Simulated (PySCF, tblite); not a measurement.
# C5H12SSeSi: geometry, infrared bands and NMR shifts

Wanted: the infrared bands and NMR shifts of C5H12SSeSi (`C[C@@H]1C[Se]CC[Si@@H]1S`), by calculation.

Programs: tblite 0.8.0 and PySCF 2.14.0, with density-fitted response routines of our own. Each step states its level of theory. These are calculated values for one molecule in the gas phase, unless marked as measured. Atoms are numbered from 0 throughout.

## 1. The molecule as given

20 atoms, charge 0, multiplicity 1; geometry from: force field or distance geometry start.

Bonds of the start (Å): C0–C1 1.50, C1–C2 1.51, C2–Se3 1.90, Se3–C4 1.92, C4–C5 1.52, C5–Si6 1.88, Si6–S7 2.13, Si6–C1 1.88, C0–H8 1.11, C0–H9 1.12, C0–H10 1.12, C1–H11 1.11, C2–H12 1.11, C2–H13 1.12, C4–H14 1.12, C4–H15 1.12, C5–H16 1.11, C5–H17 1.10, Si6–H18 1.46, S7–H19 1.41.

## 2. Geometry optimisation with GFN2-xTB

The job: settings as JSON, then the geometry in Å.

```
{"job": {"kind": "relax", "xc": "GFN2-xTB", "basis": "xTB"}, "charge": 0, "multiplicity": 1}
C     -1.705000     0.638800     0.670700
C     -1.088400     0.196800    -0.628600
C     -1.216900    -1.296600    -0.770800
Se     0.121900    -2.333300     0.081400
C      1.766800    -1.416500     0.459100
C      1.556100     0.063800     0.735900
Si     0.701100     0.744500    -0.790000
S      0.915900     2.866300    -0.866500
H     -0.977700     1.014600     1.416700
H     -2.471600     1.444200     0.516300
H     -2.251700    -0.234200     1.118600
H     -1.612900     0.649700    -1.491800
H     -1.239200    -1.546000    -1.851200
H     -2.218800    -1.581400    -0.364100
H      2.427700    -1.534300    -0.438900
H      2.283600    -1.816300     1.369700
H      0.897600     0.114800     1.625800
H      2.535100     0.540400     0.885000
H      1.246300     0.100600    -1.985000
H      0.324900     3.394700     0.304600
```

The run is started by

```console
OMP_NUM_THREADS=1 python probes_run.py task.json out
```

One launch serves the whole session: the jobs run in the order shown.

The program printed:

```text
step      E/eV     max force
  0    -679.02544    2.527
  1    -679.31936    1.566
  2    -679.46507    0.573
  3    -679.51112    0.589
  4    -679.58261    0.526
  5    -679.61552    0.676
  6    -679.64391    0.585
  7    -679.66693    0.311
  8    -679.68762    0.370
  9    -679.70631    0.367
 10    -679.72156    0.427
 11    -679.73181    0.346
 12    -679.74131    0.262
 13    -679.75217    0.339
 14    -679.76430    0.317
 15    -679.77691    0.372
 16    -679.78882    0.294
 17    -679.79986    0.245
 18    -679.81234    0.288
 19    -679.82817    0.286
 20    -679.84486    0.316
 21    -679.86032    0.353
 22    -679.87526    0.284
 23    -679.88905    0.258
 24    -679.90099    0.257
 25    -679.91095    0.245
 26    -679.91778    0.271
 27    -679.92501    0.220
 28    -679.93208    0.175
 29    -679.93880    0.167
 30    -679.94326    0.160
 31    -679.94744    0.154
 32    -679.95172    0.193
 33    -679.95636    0.159
 34    -679.96015    0.135
 35    -679.96323    0.114
 36    -679.96617    0.144
 37    -679.96969    0.177
 38    -679.97386    0.165
 39    -679.97809    0.169
 40    -679.98181    0.159
 41    -679.98527    0.154
 42    -679.98854    0.131
 43    -679.99125    0.111
 44    -679.99344    0.119
 45    -679.99588    0.122
 46    -679.99930    0.184
 47    -680.00476    0.232
 48    -680.01139    0.210
 49    -680.01699    0.153
 50    -680.02127    0.161
 51    -680.02539    0.215
 52    -680.02949    0.259
 53    -680.03462    0.199
 54    -680.04128    0.148
 55    -680.04545    0.155
 56    -680.05149    0.190
 57    -680.05520    0.180
 58    -680.05579    0.215
 59    -680.05875    0.093
 60    -680.06002    0.074
 61    -680.06240    0.072
 62    -680.06332    0.077
 63    -680.06453    0.072
 64    -680.06557    0.057
 65    -680.06659    0.055
 66    -680.06707    0.062
 67    -680.06768    0.062
 68    -680.06845    0.064
 69    -680.06933    0.067
 70    -680.07007    0.066
 71    -680.07058    0.047
 72    -680.07097    0.047
 73    -680.07136    0.047
 74    -680.07183    0.056
 75    -680.07241    0.069
 76    -680.07303    0.062
 77    -680.07360    0.041
 78    -680.07404    0.037
 79    -680.07443    0.043
 80    -680.07480    0.049
 81    -680.07516    0.041
 82    -680.07548    0.033
 83    -680.07576    0.033
 84    -680.07602    0.041
 85    -680.07624    0.026
 86    -680.07637    0.025
 87    -680.07645    0.023
 88    -680.07654    0.023
 89    -680.07668    0.031
 90    -680.07685    0.029
 91    -680.07699    0.024
 92    -680.07708    0.026
 93    -680.07718    0.023
 94    -680.07730    0.028
 95    -680.07744    0.025
 96    -680.07754    0.020
 97    -680.07759    0.018
 98    -680.07764    0.014
 99    -680.07770    0.016
100    -680.07774    0.014
101    -680.07777    0.014
102    -680.07780    0.013
103    -680.07784    0.020
104    -680.07791    0.026
105    -680.07801    0.023
106    -680.07809    0.021
107    -680.07816    0.020
108    -680.07823    0.021
109    -680.07833    0.031
110    -680.07849    0.034
111    -680.07865    0.022
112    -680.07876    0.025
113    -680.07883    0.029
114    -680.07886    0.043
115    -680.07895    0.018
116    -680.07900    0.012
117    -680.07904    0.010
118    -680.07906    0.012
119    -680.07909    0.014
120    -680.07911    0.014
121    -680.07913    0.012
122    -680.07915    0.011
123    -680.07916    0.008
```

Step by step: (not every step is listed)

```csv
step,energy from step 0 (eV),largest force (eV/Å)
0,0.0000,2.5266
1,-0.2939,1.5662
2,-0.4396,0.5726
3,-0.4857,0.5887
4,-0.5572,0.5264
5,-0.5901,0.6760
6,-0.6185,0.5849
7,-0.6415,0.3109
8,-0.6622,0.3695
19,-0.8027,0.2861
30,-0.9178,0.1599
41,-0.9598,0.1537
52,-1.0041,0.2594
63,-1.0391,0.0719
74,-1.0464,0.0563
85,-1.0508,0.0261
96,-1.0521,0.0203
107,-1.0527,0.0199
118,-1.0536,0.0116
119,-1.0536,0.0145
120,-1.0537,0.0137
121,-1.0537,0.0122
122,-1.0537,0.0112
123,-1.0537,0.0081
```

Close pairs (by a distance rule), those that changed most:

```csv
bond,before (Å),after (Å),change (Å)
S7–H19,1.414,1.324,-0.090
C2–Se3,1.896,1.969,+0.074
Se3–C4,1.921,1.968,+0.047
C1–Si6,1.878,1.913,+0.035
C0–H9,1.123,1.088,-0.035
C0–H10,1.123,1.089,-0.034
C4–H14,1.121,1.092,-0.029
C4–H15,1.121,1.092,-0.028
```

The next job starts from the end point, and lists it.

## 3. Vibrational analysis with GFN2-xTB

The job: settings as JSON, then the geometry in Å.

```
{"job": {"kind": "ir", "xc": "GFN2-xTB", "basis": "xTB"}, "charge": 0, "multiplicity": 1}
C     -1.921584     0.690200     0.553066
C     -1.132083     0.154793    -0.639997
C     -1.067829    -1.366560    -0.615842
Se    -0.096892    -2.112986     0.926440
C      1.695434    -1.433940     0.481769
C      1.774819     0.082228     0.536869
Si     0.639818     0.864061    -0.773327
S      0.657213     3.011990    -0.596455
H     -1.447111     0.396358     1.488460
H     -1.986321     1.775624     0.518646
H     -2.933146     0.286900     0.548946
H     -1.679982     0.428541    -1.550835
H     -0.575112    -1.755335    -1.510361
H     -2.067818    -1.802709    -0.549672
H      1.942799    -1.810564    -0.512925
H      2.363974    -1.900229     1.208939
H      1.507532     0.417450     1.541986
H      2.810785     0.388168     0.370967
H      1.168833     0.626356    -2.117452
H      0.341523     3.070331     0.687741
```

The program printed:

```text
mode    cm-1     km/mol
  1      50.2      5.07
  2     106.8     13.31
  3     114.6     20.29
  4     135.6      2.58
  5     151.3      6.68
  6     165.8      1.62
  7     216.9      0.86
  8     227.7      3.50
  9     294.2      5.42
 10     327.3      7.94
 11     347.1      2.52
 12     449.4     10.97
 13     503.4     41.89
 14     538.6     10.17
 15     571.2     11.75
 16     615.6     68.60
 17     628.4     88.07
 18     657.6     32.99
 19     710.6     49.02
 20     739.9    193.37
 21     778.1     90.45
 22     816.4     27.15
 23     865.8     22.42
 24     943.3     11.82
 25    1008.0      7.18
 26    1040.3      6.30
 27    1047.5      7.72
 28    1069.9     11.08
 29    1095.0      1.77
 30    1133.0      7.41
 31    1157.9     14.19
 32    1208.6     17.30
 33    1238.1     28.58
 34    1261.9      8.98
 35    1278.6      6.99
 36    1283.8      9.73
 37    1412.2      8.36
 38    1435.0      0.59
 39    1439.6      4.24
 40    1457.0      3.40
 41    1492.5      3.27
 42    1502.8      5.52
 43    2260.0    225.84
 44    2471.9    102.09
 45    2895.1     36.74
 46    2939.5     18.72
 47    2946.2     25.80
 48    2950.2      8.47
 49    2953.2     45.23
 50    2958.5     32.48
 51    2967.6     16.64
 52    3011.2     30.94
 53    3019.6     31.07
 54    3032.1     23.95
```

The strongest bands and the atoms that carry them (share of the mass-weighted mode):

```csv
cm⁻¹,km/mol,atoms
616,68.6,H18 66 %
628,88.1,"H18 44 %, H19 32 %"
711,49.0,"Si6 19 %, C5 12 %, C1 10 %"
740,193.4,"H19 44 %, H18 24 %, Si6 15 %"
778,90.5,"C5 27 %, H17 25 %, Si6 17 %"
2260,225.8,H18 97 %
2472,102.1,H19 97 %
2953,45.2,"H17 37 %, H13 24 %, H14 14 %, H15 12 %"
```

## 4. NMR shieldings: PBE0/pcSseg-1

Same as in step 3 but for these lines:

```diff
@@ -1,2 +1,2 @@
-{"job": {"kind": "ir", "xc": "GFN2-xTB", "basis": "xTB"}, "charge": 0, "multiplicity": 1}
+{"job": {"kind": "nmr", "xc": "PBE0", "basis": "pcSseg-1"}, "charge": 0, "multiplicity": 1}
 C     -1.921584     0.690200     0.553066
```

With the program's defaults for keys left out, this is: GIAO PBE0/pcSseg-1 NMR shielding, non-relativistic, gas phase.

The program printed:

```text
coarse grid: 75624 points
cycle   1  E = -3285.8840651214  dE = -2.775e-01  |g| = 7.710e-01  |ddm| = 4.192e+00
cycle   2  E = -3285.8831009530  dE =  9.642e-04  |g| = 5.863e-01  |ddm| = 8.631e-01
cycle   3  E = -3285.9370903547  dE = -5.399e-02  |g| = 1.513e-01  |ddm| = 5.720e-01
cycle   4  E = -3285.9423194546  dE = -5.229e-03  |g| = 4.457e-02  |ddm| = 1.996e-01
cycle   5  E = -3285.9428511979  dE = -5.317e-04  |g| = 9.604e-03  |ddm| = 6.082e-02
cycle   6  E = -3285.9428727524  dE = -2.155e-05  |g| = 1.797e-03  |ddm| = 1.232e-02
cycle   7  E = -3285.9428734802  dE = -7.277e-07  |g| = 6.238e-04  |ddm| = 2.607e-03
final grid: 157256 points
cycle   8  E = -3285.9428853495  dE = -3.241e-08  |g| = 8.195e-04  |ddm| = 3.023e-03
cycle   9  E = -3285.9428851464  dE =  2.031e-07  |g| = 1.202e-03  |ddm| = 2.186e-03
cycle  10  E = -3285.9428855300  dE = -3.836e-07  |g| = 8.943e-05  |ddm| = 1.240e-03
cycle  11  E = -3285.9428855320  dE = -1.995e-09  |g| = 1.506e-05  |ddm| = 1.227e-04
cycle  12  E = -3285.9428855321  dE = -5.002e-11  |g| = 4.533e-06  |ddm| = 2.201e-05
converged SCF energy = -3285.9428855321

GIAO shielding tensors (ppm)
atom      isotropic    diamagn.    paramagn.     s11        s22        s33       span
  0 C      171.264     247.366     -76.102    157.900    170.164    185.729     27.829
  1 C      161.442     251.247     -89.805    150.316    159.578    174.431     24.115
  2 C      144.845     247.590    -102.745    127.604    149.466    157.466     29.862
  3 Se    1636.278    2998.830   -1362.552   1295.968   1567.749   2045.116    749.149
  4 C      153.159     247.664     -94.506    136.787    152.815    169.874     33.087
  5 C      164.155     252.535     -88.379    142.489    162.880    187.097     44.608
  6 Si     355.302     879.110    -523.809    302.953    373.257    389.696     86.742
  7 S      744.071    1057.260    -313.190    674.314    720.045    837.854    163.540
  8 H       29.598      30.361      -0.763     25.078     30.653     33.063      7.985
  9 H       30.464      30.523      -0.059     24.307     30.629     36.455     12.148
 10 H       30.834      29.741       1.093     26.229     27.385     38.888     12.659
 11 H       30.228      31.566      -1.338     25.716     27.845     37.124     11.407
 12 H       28.266      30.577      -2.311     22.346     27.881     34.571     12.225
 13 H       29.162      30.583      -1.421     22.318     27.658     37.511     15.193
 14 H       28.799      29.963      -1.164     23.252     28.031     35.114     11.862
 15 H       29.117      29.222      -0.106     21.948     27.348     38.054     16.105
 16 H       30.366      31.520      -1.155     27.659     29.530     33.908      6.249
 17 H       30.224      29.671       0.554     24.291     28.516     37.865     13.574
 18 H       27.002      29.399      -2.397     23.222     25.620     32.164      8.942
 19 H       31.785      31.311       0.473     23.800     29.553     42.001     18.201
```

It took 1.8 min on 1 thread of Arm Neoverse N1, shared host; peak memory 1.1 GiB.

The references, computed at this level on geometries of the same kind, shield at (ppm): ¹H TMS 31.72, ¹³C TMS 186.9, ²⁹Si TMS 349.2, ⁷⁷Se Me2Se 1758, ³³S CS2 504. Their shielding less the atom's gives the shift. The references are single molecules in the gas phase. Atoms listed in one row are averaged.

```csv
atoms,environment,σ (ppm),δ (ppm)
C2,sp3 CH2 bonded to Se,144.8,42.1
C4,sp3 CH2 bonded to Se,153.2,33.8
C1,sp3 CH bonded to Si,161.4,25.5
C5,sp3 CH2 bonded to Si,164.2,22.8
C0,methyl carbon,171.3,15.7
H18,"hydrogen on a silicon bonded to 2 C, S, in a 6-membered ring",27.00,4.71
H12,hydrogen on an sp3 CH2 bonded to Se,28.27,3.45
H14,hydrogen on an sp3 CH2 bonded to Se,28.80,2.92
H15,hydrogen on an sp3 CH2 bonded to Se,29.12,2.60
H13,hydrogen on an sp3 CH2 bonded to Se,29.16,2.55
H17,hydrogen on an sp3 CH2 bonded to Si,30.22,1.49
H11,hydrogen on an sp3 CH bonded to Si,30.23,1.49
"H8, H9, H10",hydrogen on a methyl carbon,30.30,1.42
H16,hydrogen on an sp3 CH2 bonded to Si,30.37,1.35
H19,hydrogen on a sulfur bonded to Si,31.78,-0.07
Se3,"selenium bonded to 2 C, in a 6-membered ring",1636,122
Si6,"silicon bonded to 2 C, S, H, in a 6-membered ring",355.3,-6.1
S7,"sulfur bonded to Si, H",744,-240
```

The run also stored atomic charges by several schemes (e):

```csv
atoms,Mulliken,IAO,Hirshfeld,ESP fit
C0,-0.22,-0.42,-0.13,-0.25
C1,-0.53,-0.37,-0.11,0.19
C2,-0.26,-0.36,-0.08,-0.57
Se3,-0.11,0.10,0.04,-0.15
C4,-0.31,-0.36,-0.08,-0.20
C5,-0.47,-0.54,-0.17,-0.18
Si6,0.71,0.82,0.34,0.31
S7,-0.38,-0.32,-0.15,-0.41
```

Mayer bond orders: C0–C1 1.03, C1–C2 0.99, C2–Se3 1.02, Se3–C4 1.02, C4–C5 1.00, C5–Si6 0.91, Si6–S7 1.04, Si6–C1 0.86.

Ring of atoms C1, C2, Se3, C4, C5, Si6: NICS(0) -2.9, NICS(1) -2.0, NICS(1)zz 5.5 ppm (means of both faces).

## 5. Summary of results

```
                                                              quantity                                                            value
                             strongest single infrared mode (GFN2-xTB)                                            2260 cm⁻¹, 226 km/mol
                                          zero-point energy (GFN2-xTB)                                                    97.1 kcal/mol
                                ¹³C shifts against TMS (PBE0/pcSseg-1)                                 42.1, 33.8, 25.5, 22.8, 15.7 ppm
¹H shifts against TMS (PBE0/pcSseg-1, means over atoms taken as alike)  4.71, 3.45, 2.92, 2.60, 2.55, 1.49, 1.49, 1.42, 1.35, -0.07 ppm
                             ⁷⁷Se shifts against Me2Se (PBE0/pcSseg-1)                                                          122 ppm
                               ²⁹Si shifts against TMS (PBE0/pcSseg-1)                                                         -6.1 ppm
                                ³³S shifts against CS2 (PBE0/pcSseg-1)                                                         -240 ppm
```

The optimisation took 123 steps and gained 1.054 eV; among the close pairs (by a distance rule), S7–H19 changed most, from 1.414 to 1.324 Å. No mode is imaginary among the 54: a minimum at this level. The strongest single mode, at 2260 cm⁻¹, moves mainly H18. GFN2-xTB is a fitted tight-binding method: band positions and strengths are rough. Its intensities can rank the bands wrongly. At PBE0/pcSseg-1: Shielding is most anisotropic at Se3 (span 749 ppm, paramagnetic term -1363 ppm). Spin-orbit coupling is left out, which matters for shieldings and couplings at and beside the heavy atoms.
